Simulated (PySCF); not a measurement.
# MnN₆H₁₈ (+2): ligand-field states, part 2 of 3

PySCF 2.14.0. Atoms count from 0. The steps go on from the part before.

## 5. Ligand-field states: state-averaged CASSCF (bond length × 0.98)

The job: settings as JSON, then the geometry in Å.

```
{"job": {"kind": "lf", "basis": {"metal": "x2c-TZVPall", "ligand": "x2c-SVPall"}, "nevpt": true, "reuse": true}, "charge": 2, "metal": "Mn", "open_shell": "d5"}
Mn     0.000000     0.000000     0.000000
N      0.000000     0.000000     2.214800
H      0.942357     0.000000     2.605137
H     -0.471179     0.816105     2.605137
H     -0.471179    -0.816105     2.605137
N      0.000000     0.000000    -2.214800
H     -0.942357     0.000000    -2.605137
H      0.471179     0.816105    -2.605137
H      0.471179    -0.816105    -2.605137
N      2.214800     0.000000     0.000000
H      2.605137     0.942357     0.000000
H      2.605137    -0.471179     0.816105
H      2.605137    -0.471179    -0.816105
N     -2.214800     0.000000     0.000000
H     -2.605137    -0.942357     0.000000
H     -2.605137     0.471179     0.816105
H     -2.605137     0.471179    -0.816105
N      0.000000     2.214800     0.000000
H      0.000000     2.605137     0.942357
H      0.816105     2.605137    -0.471179
H     -0.816105     2.605137    -0.471179
N     -0.000000    -2.214800     0.000000
H     -0.000000    -2.605137    -0.942357
H      0.816105    -2.605137     0.471179
H     -0.816105    -2.605137     0.471179
```

Method: state-averaged CASSCF of the metal d shell, SC-NEVPT2 on the averaged canonical orbitals, state-interaction spin-orbit coupling.

Log:

```text
basis functions 222, electrons 83, active (5e, 5o)
start from the orbitals of the previous structure
stage 1: DIIS on the effective Fock matrix, level shift 0.30
cycle   1  E = -1493.0578756474  dE = -1.493e+03  max|g| = 2.079e+00
cycle   2  E = -1493.8854660026  dE = -8.276e-01  max|g| = 2.213e-01
cycle   3  E = -1493.9277996831  dE = -4.233e-02  max|g| = 6.580e-02
cycle   4  E = -1493.9324982505  dE = -4.699e-03  max|g| = 2.887e-02
cycle   5  E = -1493.9335466530  dE = -1.048e-03  max|g| = 1.659e-02
cycle   6  E = -1493.9337501331  dE = -2.035e-04  max|g| = 5.982e-03
cycle   7  E = -1493.9338143027  dE = -6.417e-05  max|g| = 3.512e-03
cycle   8  E = -1493.9338271616  dE = -1.286e-05  max|g| = 1.904e-03
cycle   9  E = -1493.9338312204  dE = -4.059e-06  max|g| = 1.049e-03
cycle  10  E = -1493.9338321526  dE = -9.322e-07  max|g| = 5.454e-04
cycle  11  E = -1493.9338323473  dE = -1.947e-07  max|g| = 2.835e-04
cycle  12  E = -1493.9338323862  dE = -3.887e-08  max|g| = 1.432e-04
cycle  13  E = -1493.9338324022  dE = -1.606e-08  max|g| = 7.303e-05
cycle  14  E = -1493.9338324079  dE = -5.657e-09  max|g| = 3.606e-05
cycle  15  E = -1493.9338324094  dE = -1.523e-09  max|g| = 1.749e-05
cycle  16  E = -1493.9338324097  dE = -3.436e-10  max|g| = 8.457e-06
converged average energy = -1493.9338324097

 mult deg   label        CASSCF/cm-1   NEVPT2/cm-1
   6   1   6Ag                 0.0           0.0
   4   2   4Eg             22023.0       16379.1
   4   1   4Ag             22072.3       16455.1
   2   2   2Eg             28749.7       19811.2
   2   1   2Ag             28830.0       19946.4
   4   2   4Eg             27093.5       22387.8
   4   1   4Ag             27131.4       22457.9
   4   1   4Ag             29836.6       27126.1
   4   2   4Eg             29891.8       27175.5
   4   1   4Ag             34516.2       29440.5
   4   2   4Eg             34529.7       29461.8
   2   1   2Ag             35468.0       29492.0
   2   2   2Eg             35944.7       30105.3
   2   1   2Ag             35985.3       30171.6
   2   1   2Ag             37296.9       31377.9
   2   2   2Eg             37326.0       31429.7
   4   2   4Eg             37375.1       32781.7
   2   2   2Eg             39108.7       33547.7
   2   1   2Ag             45040.6       37370.1
   2   2   2Eg             45088.5       37459.4
   4   1   4Ag             41142.3       38224.3
   4   2   4Eg             41148.4       38224.4
   2   2   2Eg             44602.0       39001.6
   2   1   2Ag             42379.2       39190.5
   2   2   2Eg             44793.8       40330.3
   2   1   2Ag             44811.6       40361.9
   2   2   2Eg             49132.6       41980.7
   2   1   2Ag             49157.9       42032.3
   2   1   2Ag             51777.8       44460.4
   4   1   4Ag             51071.9       44675.7
   2   2   2Eg             52372.1       46149.3
   4   2   4Eg             51422.3       46199.0
   4   1   4Ag             51446.3       46205.3
   2   1   2Ag             51761.7       46350.9
   2   2   2Eg             51770.5       46356.4
   2   1   2Ag             54424.9       46762.5
   2   2   2Eg             54419.7       46793.5
   2   1   2Ag             53396.0       49023.1
   2   2   2Eg             54639.9       49052.8
   2   1   2Ag             54665.6       49096.5
   4   1   4Ag             55909.8       51770.6
   4   2   4Eg             55928.6       51806.1
   2   1   2Ag             62456.4       53278.2
   2   2   2Eg             58358.9       53465.1
   2   2   2Eg             59002.4       54417.1
   2   1   2Ag             59032.3       54450.1
   2   2   2Eg             59449.0       55067.5
   2   1   2Ag             59423.8       55089.4
   2   3   2T1g            60595.0       55384.7
   2   1   2Ag             61494.6       55658.0
   2   2   2Eg             72823.2       64194.5
   2   1   2Ag             67610.9       65070.5
   2   2   2Eg             67669.7       65141.8
   2   2   2Eg             73958.7       65376.3
   2   1   2Ag             73952.3       65376.6
   2   2   2Eg             77796.8       67462.4
   2   1   2Ag             80182.3       70941.9
   2   2   2Eg             80186.1       70944.3
   2   1   2Ag             82192.2       73783.6
   2   2   2Eg             82201.6       73797.8

spin-orbit levels / cm-1
      0.00  x2  6Ag 1.00
      0.01  x4  6Ag 1.00
  16300.24  x2  4Eg 0.90 4Ag 0.08
  16346.21  x2  4Eg 0.90 4Ag 0.09
  16355.98  x2  4Eg 0.74 4Ag 0.25
  16400.86  x2  4Eg 0.98
  16461.50  x2  4Ag 0.91 4Eg 0.09
  16479.85  x2  4Ag 0.64 4Eg 0.36
  19578.50  x2  2Eg 0.76 2Ag 0.22
  19993.41  x2  2Eg 0.98
  20088.75  x2  2Ag 0.76 2Eg 0.22
  22316.86  x2  4Eg 0.83 4Ag 0.17
  22378.49  x2  4Eg 0.95 4Ag 0.04
  22399.12  x2  4Eg 0.79 4Ag 0.20
  22447.97  x2  4Eg 1.00
  22493.60  x2  4Ag 0.79 4Eg 0.21
  22498.48  x2  4Ag 0.79 4Eg 0.21
  27106.50  x2  4Ag 0.92 4Eg 0.07
  27106.65  x2  4Ag 0.92 4Eg 0.07
  27159.54  x2  4Eg 0.99
  27166.99  x2  4Eg 0.93 4Ag 0.07
  27167.51  x2  4Eg 0.94 4Ag 0.06
  27169.60  x2  4Eg 0.98
  29297.47  x2  4Ag 0.61 4Eg 0.38
  29298.06  x2  4Eg 0.55 4Ag 0.44
  29310.33  x2  4Eg 0.92 4Ag 0.07
  29336.73  x2  2Ag 0.66 4Eg 0.29 4Ag 0.05
  29552.32  x2  4Ag 0.56 4Eg 0.44
  29564.63  x2  4Eg 0.93 4Ag 0.06
```

Run time: 21 s. Hardware: 1 thread of Intel Xeon Platinum 8488C, shared host; peak memory 0.59 GiB.

Key values:

```csv
quantity,value
spin-orbit constant ζ,308 cm⁻¹
```

Powder susceptibility:

```csv
T (K),χT (cm³ K/mol),μ(eff)
2,4.385,5.92
20,4.385,5.92
100,4.385,5.92
300,4.385,5.92
```

## 6. Ligand-field states: state-averaged CASSCF (bond length × 1.02)

The job: settings as JSON, then the geometry in Å.

```
{"job": {"kind": "lf", "basis": {"metal": "x2c-TZVPall", "ligand": "x2c-SVPall"}, "nevpt": true, "reuse": true}, "charge": 2, "metal": "Mn", "open_shell": "d5"}
Mn     0.000000     0.000000     0.000000
N      0.000000     0.000000     2.305200
H      0.942357     0.000000     2.695537
H     -0.471179     0.816105     2.695537
H     -0.471179    -0.816105     2.695537
N      0.000000     0.000000    -2.305200
H     -0.942357     0.000000    -2.695537
H      0.471179     0.816105    -2.695537
H      0.471179    -0.816105    -2.695537
N      2.305200     0.000000     0.000000
H      2.695537     0.942357     0.000000
H      2.695537    -0.471179     0.816105
H      2.695537    -0.471179    -0.816105
N     -2.305200     0.000000     0.000000
H     -2.695537    -0.942357     0.000000
H     -2.695537     0.471179     0.816105
H     -2.695537     0.471179    -0.816105
N      0.000000     2.305200     0.000000
H      0.000000     2.695537     0.942357
H      0.816105     2.695537    -0.471179
H     -0.816105     2.695537    -0.471179
N     -0.000000    -2.305200     0.000000
H     -0.000000    -2.695537    -0.942357
H      0.816105    -2.695537     0.471179
H     -0.816105    -2.695537     0.471179
```

Level: state-averaged CASSCF of the metal d shell, SC-NEVPT2 on the averaged canonical orbitals, state-interaction spin-orbit coupling.

Log:

```text
basis functions 222, electrons 83, active (5e, 5o)
start from the orbitals of the previous structure
stage 1: DIIS on the effective Fock matrix, level shift 0.30
cycle   1  E = -1492.9177949383  dE = -1.493e+03  max|g| = 1.994e+00
cycle   2  E = -1493.8891119946  dE = -9.713e-01  max|g| = 2.580e-01
cycle   3  E = -1493.9449500724  dE = -5.584e-02  max|g| = 9.269e-02
cycle   4  E = -1493.9518184187  dE = -6.868e-03  max|g| = 4.342e-02
cycle   5  E = -1493.9530652737  dE = -1.247e-03  max|g| = 2.181e-02
cycle   6  E = -1493.9533306067  dE = -2.653e-04  max|g| = 8.790e-03
cycle   7  E = -1493.9534590581  dE = -1.285e-04  max|g| = 4.239e-03
cycle   8  E = -1493.9534839811  dE = -2.492e-05  max|g| = 2.359e-03
cycle   9  E = -1493.9534898985  dE = -5.917e-06  max|g| = 1.325e-03
cycle  10  E = -1493.9534923886  dE = -2.490e-06  max|g| = 7.368e-04
cycle  11  E = -1493.9534930957  dE = -7.070e-07  max|g| = 3.964e-04
cycle  12  E = -1493.9534932287  dE = -1.331e-07  max|g| = 2.991e-04
cycle  13  E = -1493.9534932856  dE = -5.686e-08  max|g| = 2.536e-04
cycle  14  E = -1493.9534933181  dE = -3.255e-08  max|g| = 1.885e-04
cycle  15  E = -1493.9534933391  dE = -2.093e-08  max|g| = 1.305e-04
cycle  16  E = -1493.9534933494  dE = -1.033e-08  max|g| = 8.814e-05
cycle  17  E = -1493.9534933531  dE = -3.741e-09  max|g| = 6.655e-05
cycle  18  E = -1493.9534933549  dE = -1.757e-09  max|g| = 5.314e-05
cycle  19  E = -1493.9534933562  dE = -1.268e-09  max|g| = 3.831e-05
cycle  20  E = -1493.9534933568  dE = -6.137e-10  max|g| = 3.049e-05
cycle  21  E = -1493.9534933572  dE = -4.177e-10  max|g| = 2.854e-05
cycle  22  E = -1493.9534933575  dE = -2.667e-10  max|g| = 2.348e-05
cycle  23  E = -1493.9534933576  dE = -1.714e-10  max|g| = 1.918e-05
cycle  24  E = -1493.9534933578  dE = -1.271e-10  max|g| = 1.475e-05
cycle  25  E = -1493.9534933578  dE = -8.345e-11  max|g| = 1.248e-05
cycle  26  E = -1493.9534933579  dE = -5.116e-11  max|g| = 1.167e-05
cycle  27  E = -1493.9534933579  dE = -3.774e-11  max|g| = 9.689e-06
converged average energy = -1493.9534933579

 mult deg   label        CASSCF/cm-1   NEVPT2/cm-1
   6   1   6Ag                 0.0           0.0
   4   2   4Eg             24430.7       19343.0
   4   1   4Ag             24463.1       19392.7
   4   2   4Eg             28534.8       24672.1
   4   1   4Ag             28552.3       24707.2
   2   2   2Eg             33212.9       25441.0
   2   1   2Ag             33266.4       25530.5
   4   1   4Ag             30186.7       27504.6
   4   2   4Eg             30200.7       27523.9
   4   1   4Ag             35549.2       30360.1
   4   2   4Eg             35553.6       30366.2
   2   1   2Ag             37951.1       32596.0
   4   2   4Eg             37746.4       33193.1
   2   2   2Eg             38389.3       33197.7
   2   1   2Ag             38415.3       33240.7
   2   1   2Ag             39497.5       34328.7
   2   2   2Eg             39516.5       34363.2
   2   2   2Eg             40977.7       36441.8
   4   1   4Ag             39993.4       37142.2
   4   2   4Eg             40005.0       37156.7
   2   1   2Ag             42924.0       39860.4
   2   2   2Eg             45807.7       39881.1
   2   1   2Ag             47089.5       39960.5
   2   2   2Eg             47118.2       40001.7
   2   2   2Eg             45460.9       40849.7
   2   1   2Ag             45473.3       40863.7
   2   2   2Eg             50392.5       44044.6
   2   1   2Ag             50401.6       44066.4
   4   1   4Ag             51462.7       45172.9
   4   2   4Eg             51311.6       45694.9
   4   1   4Ag             51337.3       45714.2
   2   1   2Ag             53271.6       46531.2
   2   1   2Ag             52295.0       46951.4
   2   2   2Eg             52301.6       46954.3
   2   2   2Eg             53058.4       47046.1
   2   2   2Eg             55630.3       48307.7
   2   1   2Ag             55635.8       48309.2
   2   1   2Ag             53097.9       48950.2
   2   2   2Eg             54870.3       49655.9
   2   1   2Ag             54888.9       49674.1
   4   1   4Ag             54603.7       50011.9
   4   2   4Eg             54612.5       50032.2
   2   2   2Eg             57853.8       53075.0
   2   1   2Ag             58427.5       53299.5
   2   2   2Eg             58406.6       53345.8
   2   2   2Eg             58394.1       54060.0
   2   1   2Ag             58369.7       54097.3
   2   2   2Eg             60337.9       54341.7
   2   1   2Ag             60793.4       54342.6
   2   1   2Ag             60347.5       54352.5
   2   1   2Ag             63718.2       54601.0
   2   1   2Ag             64513.0       61553.8
   2   2   2Eg             64554.8       61606.5
   2   2   2Eg             72992.7       64151.7
   2   1   2Ag             73904.5       65219.2
   2   2   2Eg             73911.6       65226.5
   2   2   2Eg             78874.0       68787.0
   2   3   2T1g            80430.7       71137.1
   2   1   2Ag             81703.2       73018.3
   2   2   2Eg             81708.2       73028.1

spin-orbit levels / cm-1
      0.00  x6  6Ag 1.00
  19292.75  x2  4Eg 0.93 4Ag 0.06
  19317.57  x2  4Eg 0.88 4Ag 0.11
  19323.58  x2  4Eg 0.70 4Ag 0.30
  19361.17  x2  4Eg 0.96 4Ag 0.04
  19398.91  x2  4Ag 0.88 4Eg 0.12
  19421.51  x2  4Ag 0.60 4Eg 0.40
  24544.65  x2  4Eg 0.71 4Ag 0.24 2Eg 0.03
  24597.08  x2  4Eg 0.91 4Ag 0.06
  24611.52  x2  4Eg 0.50 4Ag 0.46 2Eg 0.04
  24734.20  x2  4Eg 1.00
  24751.76  x2  4Ag 0.51 4Eg 0.48
  24757.14  x2  4Ag 0.68 4Eg 0.32
  25212.11  x2  2Eg 0.70 2Ag 0.25
  25656.79  x2  2Eg 0.96
  25717.07  x2  2Ag 0.71 2Eg 0.25 4Eg 0.03
  27495.89  x2  4Ag 0.88 4Eg 0.12
  27496.25  x2  4Ag 0.89 4Eg 0.11
  27515.55  x2  4Eg 1.00
  27521.96  x2  4Eg 0.89 4Ag 0.11
  27522.46  x2  4Eg 0.90 4Ag 0.10
  27524.04  x2  4Eg 0.98
  30207.46  x2  4Eg 0.58 4Ag 0.41
  30207.95  x2  4Eg 0.69 4Ag 0.31
  30220.41  x2  4Eg 0.70 4Ag 0.30
  30460.26  x2  4Ag 0.58 4Eg 0.41
  30464.70  x2  4Eg 0.92 4Ag 0.07
  30587.12  x2  4Eg 0.67 4Ag 0.32
```

It took 27 s on 1 thread of Intel Xeon Platinum 8488C, shared host; peak memory 0.6 GiB.

Key values:

```csv
quantity,value
spin-orbit constant ζ,309 cm⁻¹
```

Powder susceptibility:

```csv
T (K),χT (cm³ K/mol),μ(eff)
2,4.386,5.92
20,4.386,5.92
100,4.386,5.92
300,4.386,5.92
```

## 7. Ligand-field states: state-averaged CASSCF (bond length × 1.05)

The job: settings as JSON, then the geometry in Å.

```
{"job": {"kind": "lf", "basis": {"metal": "x2c-TZVPall", "ligand": "x2c-SVPall"}, "nevpt": true, "reuse": true}, "charge": 2, "metal": "Mn", "open_shell": "d5"}
Mn     0.000000     0.000000     0.000000
N      0.000000     0.000000     2.373000
H      0.942357     0.000000     2.763337
H     -0.471179     0.816105     2.763337
H     -0.471179    -0.816105     2.763337
N      0.000000     0.000000    -2.373000
H     -0.942357     0.000000    -2.763337
H      0.471179     0.816105    -2.763337
H      0.471179    -0.816105    -2.763337
N      2.373000     0.000000     0.000000
H      2.763337     0.942357     0.000000
H      2.763337    -0.471179     0.816105
H      2.763337    -0.471179    -0.816105
N     -2.373000     0.000000     0.000000
H     -2.763337    -0.942357     0.000000
H     -2.763337     0.471179     0.816105
H     -2.763337     0.471179    -0.816105
N      0.000000     2.373000     0.000000
H      0.000000     2.763337     0.942357
H      0.816105     2.763337    -0.471179
H     -0.816105     2.763337    -0.471179
N     -0.000000    -2.373000     0.000000
H     -0.000000    -2.763337    -0.942357
H      0.816105    -2.763337     0.471179
H     -0.816105    -2.763337     0.471179
```

Level: state-averaged CASSCF of the metal d shell, SC-NEVPT2 on the averaged canonical orbitals, state-interaction spin-orbit coupling.

Log:

```text
basis functions 222, electrons 83, active (5e, 5o)
start from the orbitals of the previous structure
stage 1: DIIS on the effective Fock matrix, level shift 0.30
cycle   1  E = -1493.5422937043  dE = -1.494e+03  max|g| = 1.351e+00
cycle   2  E = -1493.9312428078  dE = -3.889e-01  max|g| = 1.606e-01
cycle   3  E = -1493.9553055290  dE = -2.406e-02  max|g| = 6.244e-02
cycle   4  E = -1493.9583947319  dE = -3.089e-03  max|g| = 2.937e-02
cycle   5  E = -1493.9587970434  dE = -4.023e-04  max|g| = 1.335e-02
cycle   6  E = -1493.9590585470  dE = -2.615e-04  max|g| = 6.685e-03
cycle   7  E = -1493.9591224520  dE = -6.391e-05  max|g| = 2.966e-03
cycle   8  E = -1493.9591354106  dE = -1.296e-05  max|g| = 1.771e-03
cycle   9  E = -1493.9591399054  dE = -4.495e-06  max|g| = 8.720e-04
cycle  10  E = -1493.9591408036  dE = -8.981e-07  max|g| = 4.738e-04
cycle  11  E = -1493.9591410286  dE = -2.251e-07  max|g| = 3.831e-04
cycle  12  E = -1493.9591411688  dE = -1.402e-07  max|g| = 3.101e-04
cycle  13  E = -1493.9591412529  dE = -8.410e-08  max|g| = 2.183e-04
cycle  14  E = -1493.9591412804  dE = -2.747e-08  max|g| = 1.448e-04
cycle  15  E = -1493.9591412945  dE = -1.408e-08  max|g| = 1.050e-04
cycle  16  E = -1493.9591413022  dE = -7.773e-09  max|g| = 8.672e-05
cycle  17  E = -1493.9591413064  dE = -4.178e-09  max|g| = 5.765e-05
cycle  18  E = -1493.9591413083  dE = -1.831e-09  max|g| = 5.814e-05
cycle  19  E = -1493.9591413092  dE = -9.211e-10  max|g| = 4.848e-05
cycle  20  E = -1493.9591413097  dE = -5.437e-10  max|g| = 4.477e-05
cycle  21  E = -1493.9591413101  dE = -3.681e-10  max|g| = 3.293e-05
cycle  22  E = -1493.9591413104  dE = -2.644e-10  max|g| = 3.077e-05
cycle  23  E = -1493.9591413105  dE = -1.646e-10  max|g| = 3.485e-05
cycle  24  E = -1493.9591413106  dE = -8.072e-11  max|g| = 2.811e-05
cycle  25  E = -1493.9591413107  dE = -8.959e-11  max|g| = 2.838e-05
cycle  26  E = -1493.9591413107  dE = -6.116e-11  max|g| = 2.933e-05
cycle  27  E = -1493.9591413108  dE = -6.412e-11  max|g| = 2.333e-05
cycle  28  E = -1493.9591413109  dE = -8.708e-11  max|g| = 1.957e-05
cycle  29  E = -1493.9591413110  dE = -1.135e-10  max|g| = 1.948e-05
cycle  30  E = -1493.9591413113  dE = -2.701e-10  max|g| = 1.623e-05
cycle  31  E = -1493.9591413114  dE = -1.251e-10  max|g| = 1.254e-05
cycle  32  E = -1493.9591413115  dE = -1.089e-10  max|g| = 9.302e-06
converged average energy = -1493.9591413115

 mult deg   label        CASSCF/cm-1   NEVPT2/cm-1
   6   1   6Ag                 0.0           0.0
   4   2   4Eg             25846.4       21118.0
   4   1   4Ag             25869.5       21153.0
   4   2   4Eg             29244.4       25797.1
   4   1   4Ag             29253.8       25816.2
   4   1   4Ag             30393.8       27733.0
   4   2   4Eg             30388.8       27737.5
   2   2   2Eg             35810.6       28809.1
   2   1   2Ag             35849.0       28873.3
   4   3   4T2g            36231.8       31077.4
   4   2   4Eg             37968.3       33443.4
   2   1   2Ag             39392.3       34445.9
   2   2   2Eg             39788.9       35019.5
   2   1   2Ag             39806.9       35049.9
   2   1   2Ag             40722.6       36046.9
   2   2   2Eg             40735.7       36071.8
   4   1   4Ag             39224.9       36297.3
   4   2   4Eg             39235.8       36312.6
   2   2   2Eg             41912.9       37950.0
   2   1   2Ag             43236.2       40235.1
   2   2   2Eg             46647.6       40538.3
   2   2   2Eg             45909.2       41107.7
   2   1   2Ag             45918.8       41117.8
   2   1   2Ag             48228.0       41425.4
   2   2   2Eg             48247.9       41453.6
   2   2   2Eg             50987.7       44977.2
   2   1   2Ag             50991.4       44987.0
   4   1   4Ag             51685.9       45463.5
   4   2   4Eg             51376.9       45628.3
   4   1   4Ag             51399.4       45646.8
   2   2   2Eg             52644.3       47334.9
   2   1   2Ag             52638.5       47339.2
   2   2   2Eg             53441.5       47572.5
   2   1   2Ag             54058.2       47620.2
   2   1   2Ag             52800.6       48637.2
   4   1   4Ag             53924.5       49056.3
   4   2   4Eg             53928.8       49068.7
   2   2   2Eg             56141.4       49605.6
   2   1   2Ag             56147.4       49608.6
   2   2   2Eg             54925.5       49947.6
   2   1   2Ag             54937.5       49961.1
   2   2   2Eg             58334.5       52443.0
   2   1   2Ag             58349.5       52467.6
   2   2   2Eg             57503.0       52701.3
   2   1   2Ag             57751.9       53143.8
   2   2   2Eg             57768.2       53172.2
   2   1   2Ag             60560.1       53856.2
   2   2   2Eg             60322.1       54164.4
   2   1   2Ag             60328.8       54173.2
   2   1   2Ag             64497.7       55486.7
   2   1   2Ag             62646.9       59330.1
   2   2   2Eg             62677.3       59370.5
   2   2   2Eg             73167.0       64241.5
   2   1   2Ag             73906.2       65171.2
   2   2   2Eg             73911.8       65178.2
   2   2   2Eg             79531.6       69640.5
   2   3   2T1g            80645.2       71347.3
   2   1   2Ag             81545.8       72712.4
   2   2   2Eg             81548.7       72718.7
   2   1   2Ag             82343.3       73715.6

spin-orbit levels / cm-1
      0.00  x6  6Ag 1.00
  21075.17  x2  4Eg 0.93 4Ag 0.07
  21093.82  x2  4Eg 0.85 4Ag 0.14
  21097.67  x2  4Eg 0.66 4Ag 0.34
  21133.14  x2  4Eg 0.95 4Ag 0.05
  21158.66  x2  4Ag 0.85 4Eg 0.14
  21183.39  x2  4Ag 0.55 4Eg 0.45
  25695.45  x2  4Eg 0.72 4Ag 0.28
  25750.27  x2  4Eg 0.93 4Ag 0.07
  25759.41  x2  4Ag 0.51 4Eg 0.49
  25855.13  x2  4Eg 0.99
  25865.06  x2  4Eg 0.51 4Ag 0.49
  25867.34  x2  4Ag 0.65 4Eg 0.35
  27724.36  x2  4Ag 0.68 4Eg 0.32
  27724.77  x2  4Ag 0.68 4Eg 0.31
  27731.00  x2  4Eg 1.00
  27738.48  x2  4Eg 0.94 4Ag 0.05
  27738.79  x2  4Eg 0.68 4Ag 0.32
  27739.65  x2  4Eg 0.73 4Ag 0.27
  28549.28  x2  2Eg 0.72 2Ag 0.27
  28976.08  x2  2Eg 0.99
  29020.45  x2  2Ag 0.72 2Eg 0.27
  30923.53  x2  4T2g 0.99
  30923.55  x2  4T2g 0.99
  30941.35  x2  4T2g 1.00
  31166.17  x2  4T2g 0.99
  31168.18  x2  4T2g 0.99
  31295.05  x2  4T2g 0.99
```

It took 30 s on 1 thread of Intel Xeon Platinum 8488C, shared host; peak memory 0.58 GiB.

Key values:

```csv
quantity,value
spin-orbit constant ζ,310 cm⁻¹
```

Powder susceptibility:

```csv
T (K),χT (cm³ K/mol),μ(eff)
2,4.386,5.92
20,4.386,5.92
100,4.386,5.92
300,4.386,5.92
```

(Continued in part 3 of 3.)
